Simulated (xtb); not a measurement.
**SbF5 (SMILES [F][Sb]([F])([F])([F])[F]): GFN2-xTB**

What is the energy difference between two shapes of SbF5 at GFN2-xTB? 

The results are computed with xtb 6.7.1.

6 further runs of the same task are left out: 3 that didn't finish, 3 set aside as unsound or not needed.

**1. Starting point**

The species is SbF5 (6 atoms), meant as a singlet with charge 0. As SMILES, `[F][Sb]([F])([F])([F])[F]`. Geometry: a GFN2-xTB relaxation, a rough one for these elements and not checked as a minimum.

Bond lengths: Sb1–F2 1.894 Å, Sb1–F3 1.894 Å, Sb1–F4 1.904 Å, Sb1–F5 1.907 Å, Sb1–F6 1.903 Å. Angles: F2–Sb1–F3 179.5°, F2–Sb1–F4 90.2°, F2–Sb1–F5 89.7°, F2–Sb1–F6 90.2°, F3–Sb1–F4 90.1°, F3–Sb1–F5 89.8°, F3–Sb1–F6 90.1°, F4–Sb1–F5 121.1°, F4–Sb1–F6 118.4°, F5–Sb1–F6 120.5°.

**2. Energy and forces at GFN2-xTB**

File .CHRG:

```
0
```

File .UHF:

```
0
```

File geom.xyz:

```xyz
6
SbF5
Sb    -0.001130     0.004450     0.000130
F     -0.022670     0.006460     1.894310
F      0.012760     0.017810    -1.893890
F      1.903100    -0.014930     0.016340
F     -0.969900     1.647470    -0.003330
F     -0.922150    -1.661250    -0.013560
```

Launch:

```sh
$ xtb geom.xyz --grad --json > out.txt 2> xtb.err
```

Log:

```text
* xtb version 6.7.1
   ID    Z sym.   atoms
    1   51 Sb     1
    2    9 F      2-6

           -------------------------------------------------
          |                Calculation Setup                |
           -------------------------------------------------

          program call               : xtb geom.xyz --grad --json
          coordinate file            : geom.xyz
          omp threads                :                     1

           -------------------------------------------------
          |                 G F N 2 - x T B                 |
           -------------------------------------------------

      * Hamiltonian:
        H0-scaling (s, p, d)           1.850000    2.230000    2.230000
        zeta-weighting                 0.500000
      * Dispersion:
        s8                             2.700000
        a1                             0.520000
        a2                             5.000000
        s9                             5.000000
      * Repulsion:
        kExp                           1.500000    1.000000
        rExp                           1.000000
      * Coulomb:
        alpha                          2.000000
        third order                    shell-resolved
        anisotropic                    true
        a3                             3.000000
        a5                             4.000000
        cn-shift                       1.200000
        cn-exp                         4.000000
        max-rad                        5.000000

          ...................................................
          :                      SETUP                      :
          :.................................................:
          :  # basis functions                  30          :
          :  # atomic orbitals                  29          :
          :  # shells                           13          :
          :  # electrons                        40          :
          :  max. iterations                   250          :
          :  Hamiltonian                  GFN2-xTB          :
          :  restarted?                      false          :
          :  GBSA solvation                  false          :
          :  PC potential                    false          :
          :  electronic temp.          300.0000000     K    :
          :  accuracy                    1.0000000          :
          :  -> integral cutoff          0.2500000E+02      :
          :  -> integral neglect         0.1000000E-07      :
          :  -> SCF convergence          0.1000000E-05 Eh   :
          :  -> wf. convergence          0.1000000E-03 e    :
          :  Broyden damping             0.4000000          :
          :  net charge                          0          :
          :  unpaired electrons                  0          :
          ...................................................

 iter      E             dE          RMSdq      gap      omega  full diag
   1    -25.8628745 -0.258629E+02  0.811E+00    5.75       0.0  T
   2    -25.9080407 -0.451662E-01  0.612E+00    6.28       1.0  T
   3    -25.9326218 -0.245811E-01  0.285E+00    6.03       1.0  T
   4    -25.9488928 -0.162710E-01  0.621E-01    6.34       1.0  T
   5    -25.9492206 -0.327807E-03  0.374E-01    6.31       1.0  T
   6    -25.9492102  0.104562E-04  0.111E-01    6.32       1.0  T
   7    -25.9492208 -0.106174E-04  0.268E-02    6.32       1.5  T
   8    -25.9492241 -0.330170E-05  0.564E-03    6.32       7.2  T
   9    -25.9492242 -0.136864E-06  0.168E-03    6.32      24.3  T
  10    -25.9492242 -0.112121E-07  0.769E-04    6.32      53.1  T
  11    -25.9492242 -0.251050E-08  0.118E-04    6.32     346.9  T

   *** convergence criteria satisfied after 11 iterations ***

         #    Occupation            Energy/Eh            Energy/eV
      -------------------------------------------------------------
         1        2.0000           -1.0328152             -28.1043
       ...           ...                  ...                  ...
        14        2.0000           -0.5816512             -15.8275
        15        2.0000           -0.5769001             -15.6983
        16        2.0000           -0.5733832             -15.6026
        17        2.0000           -0.5731880             -15.5972
        18        2.0000           -0.5712831             -15.5454
        19        2.0000           -0.5712718             -15.5451
        20        2.0000           -0.5711817             -15.5426 (HOMO)
        21                         -0.3389322              -9.2228 (LUMO)
        22                         -0.2628381              -7.1522
        23                         -0.2552937              -6.9469
        24                         -0.0496165              -1.3501
        25                         -0.0082875              -0.2255
       ...                                ...                  ...
        29                          0.9059918              24.6533
      -------------------------------------------------------------
                  HL-Gap            0.2322495 Eh            6.3198 eV
             Fermi-level           -0.4550569 Eh          -12.3827 eV

 SCC (total)                   0 d,  0 h,  0 min,  0.006 sec
 SCC setup                      ...        0 min,  0.000 sec (  2.476%)
 Dispersion                     ...        0 min,  0.000 sec (  0.462%)
 classical contributions        ...        0 min,  0.000 sec (  0.117%)
 integral evaluation            ...        0 min,  0.001 sec ( 14.090%)
 iterations                     ...        0 min,  0.003 sec ( 54.822%)
 molecular gradient             ...        0 min,  0.002 sec ( 25.803%)
 printout                       ...        0 min,  0.000 sec (  2.001%)

         :::::::::::::::::::::::::::::::::::::::::::::::::::::
         ::                     SUMMARY                     ::
         :::::::::::::::::::::::::::::::::::::::::::::::::::::
         :: total energy             -25.939165365858 Eh    ::
         :: gradient norm              0.000254293080 Eh/a0 ::
         :: HOMO-LUMO gap              6.319830854429 eV    ::
         ::.................................................::
         :: SCC energy               -25.949223119500 Eh    ::
         :: -> isotropic ES            0.091016903777 Eh    ::
         :: -> anisotropic ES          0.001875827184 Eh    ::
         :: -> anisotropic XC         -0.016376143360 Eh    ::
         :: -> dispersion             -0.003253572155 Eh    ::
         :: repulsion energy           0.010057753642 Eh    ::
         :: add. restraining           0.000000000000 Eh    ::
         :: total charge               0.000000000000 e     ::
         :::::::::::::::::::::::::::::::::::::::::::::::::::::

           -------------------------------------------------
          |                Property Printout                |
           -------------------------------------------------

    * Orbital Energies and Occupations

         #    Occupation            Energy/Eh            Energy/eV
      -------------------------------------------------------------
         1        2.0000           -1.0328152             -28.1043
       ...           ...                  ...                  ...
         8        2.0000           -0.6234410             -16.9647
         9        2.0000           -0.6153670             -16.7450
        10        2.0000           -0.5917384             -16.1020
        11        2.0000           -0.5915600             -16.0972
        12        2.0000           -0.5854917             -15.9320
        13        2.0000           -0.5850897             -15.9211
        14        2.0000           -0.5816512             -15.8275
        15        2.0000           -0.5769001             -15.6983
        16        2.0000           -0.5733832             -15.6026
        17        2.0000           -0.5731880             -15.5972
        18        2.0000           -0.5712831             -15.5454
        19        2.0000           -0.5712718             -15.5451
        20        2.0000           -0.5711817             -15.5426 (HOMO)
        21                         -0.3389322              -9.2228 (LUMO)
        22                         -0.2628381              -7.1522
        23                         -0.2552937              -6.9469
        24                         -0.0496165              -1.3501
        25                         -0.0082875              -0.2255
        26                         -0.0062504              -0.1701
        27                          0.3975089              10.8168
        28                          0.4210956              11.4586
        29                          0.9059918              24.6533
      -------------------------------------------------------------
                  HL-Gap            0.2322495 Eh            6.3198 eV
             Fermi-level           -0.4550569 Eh          -12.3827 eV

     #   Z          covCN         q      C6AA      α(0)
     1  51          3.604     0.620   342.584    35.236
     2   9          0.721    -0.133    10.570     3.839
     3   9          0.721    -0.133    10.570     3.839
     4   9          0.721    -0.119    10.435     3.815
     5   9          0.721    -0.118    10.432     3.814
     6   9          0.721    -0.119    10.437     3.815

 Mol. C6AA /au·bohr⁶  :       1151.527507
 Mol. C8AA /au·bohr⁸  :      64678.727804
 Mol. α(0) /au        :         54.358200

Wiberg/Mayer (AO) data.
largest (>0.10) Wiberg bond orders for each atom

 ---------------------------------------------------------------------------
     #   Z sym  total        # sym  WBO       # sym  WBO       # sym  WBO
 ---------------------------------------------------------------------------
     1  51      4.723 --     6      0.967     4      0.966     5      0.963
                             3      0.914     2      0.914
     2   9      1.321 --     1      0.914     5      0.130     4      0.128
                             6      0.127
     3   9      1.321 --     1      0.914     5      0.130     4      0.128
                             6      0.127
     4   9      1.338 --     1      0.966     3      0.128     2      0.128
     5   9      1.339 --     1      0.963     2      0.130     3      0.130
     6   9      1.338 --     1      0.967     2      0.127     3      0.127
 ---------------------------------------------------------------------------

Topologies differ in total number of bonds
Writing topology from bond orders to xtbtopo.mol

molecular dipole:
                 x           y           z       tot (Debye)
 q only:       -0.002       0.007       0.000
   full:       -0.003       0.015       0.001       0.039
molecular quadrupole (traceless):
                xx          xy          yy          xz          yz          zz
 q only:        0.565       0.056       0.528       0.018       0.005      -1.093
  q+dip:        1.035       0.100       0.968       0.032       0.009      -2.004
   full:        1.499       0.173       1.384       0.049       0.012      -2.884

           -------------------------------------------------
          | TOTAL ENERGY              -25.939165365858 Eh   |
          | GRADIENT NORM               0.000254293080 Eh/α |
          | HOMO-LUMO GAP               6.319830854429 eV   |
           -------------------------------------------------

------------------------------------------------------------------------
------------------------------------------------------------------------
 total:
 * wall-time:     0 d,  0 h,  0 min,  0.017 sec
 *  cpu-time:     0 d,  0 h,  0 min,  0.017 sec
 * ratio c/w:     1.000 speedup
 SCF:
 * wall-time:     0 d,  0 h,  0 min,  0.006 sec
 *  cpu-time:     0 d,  0 h,  0 min,  0.006 sec
 * ratio c/w:     1.000 speedup
```

Standard error:

```text
normal termination of xtb
```

Run time: 0.03 s. Hardware: 1 thread of Arm Neoverse N1, shared host.

(Continued in part 2 of 2.)
